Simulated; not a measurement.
I need a ladder of methods at one geometry of H4NSn, SMILES [NH2][SnH2]. Use the program, Python API. Use (for the species named): MP2, def2-SVP basis, multiplicity 2. The script varies method: mp2, ccsd, ccsd_t.

```yaml
atoms:
  - { symbol: N, position_ang: [-0.2893, -1.1275, 0.0793] }
  - { symbol: Sn, position_ang: [0.4214, 0.8255, -0.0441] }
  - { symbol: H, position_ang: [0.0952, -1.6340, -0.7000] }
  - { symbol: H, position_ang: [0.0591, -1.4714, 0.9733] }
  - { symbol: H, position_ang: [0.0009, 1.5292, -1.6042] }
  - { symbol: H, position_ang: [-0.2452, 1.8141, 1.2496] }
```

`methods_h4nsn.py`
```python
import dft as az
from ase import Atoms


def main() -> None:
    atoms = Atoms(["N", "Sn", "H", "H", "H", "H"], positions=[
        [-0.2893, -1.1275, 0.0793],
        [0.4214, 0.8255, -0.0441],
        [0.0952, -1.634, -0.7],
        [0.0591, -1.4714, 0.9733],
        [0.0009, 1.5292, -1.6042],
        [-0.2452, 1.8141, 1.2496],
    ])
    molecule = az.Crystal.molecule_from_ase(atoms)

    model = (
        molecule.calculation()
        .basis(gaussian="def2-SVP")
        .spin("collinear", total=1)
    )

    methods = ["mp2", "ccsd", "ccsd_t"]
    reports = [model.correlation(m).run().report for m in methods]
    print(f"Hartree-Fock reference {reports[0]['reference_energy_ev'] / 27.211386246:.6f} Ha")
    best = reports[-1]["free_energy_ev"] - reports[-1]["reference_energy_ev"]
    for method, each in zip(methods, reports):
        gained = each["free_energy_ev"] - each["reference_energy_ev"]
        print(f"{method:8s} total {each['free_energy_ev'] / 27.211386246:.6f} Ha  correlation {gained:9.4f} eV  ({100 * gained / best:.1f} % of the last)")


if __name__ == "__main__":
    main()
```

`python methods_h4nsn.py` gives:
```text
Hartree-Fock reference -270.030905 Ha
mp2      total -270.311562 Ha  correlation   -7.6371 eV  (88.0 % of the last)
ccsd     total -270.340963 Ha  correlation   -8.4371 eV  (97.2 % of the last)
ccsd_t   total -270.349764 Ha  correlation   -8.6766 eV  (100.0 % of the last)
```

Total energies depend on the basis set; only differences at equal settings carry meaning. The geometry is a force-field or estimated start, not a minimum of this method, and the basis set is short of its limit. A lower total doesn't mark the better method: functionals have no common bound, and MP2 and coupled cluster aren't variational. def2 sets replace the cores of elements past krypton by effective core potentials. The species is open-shell (spin multiplicity 2). Inner cores stay frozen; a filled d shell under the valence of the heavier atoms is correlated with it. Hardware and time: 13 s on 1 thread of Arm Neoverse V1, on a shared host, peak memory 0.33 GiB.

(Lines on the test bed's own set-up are left out of the output.)
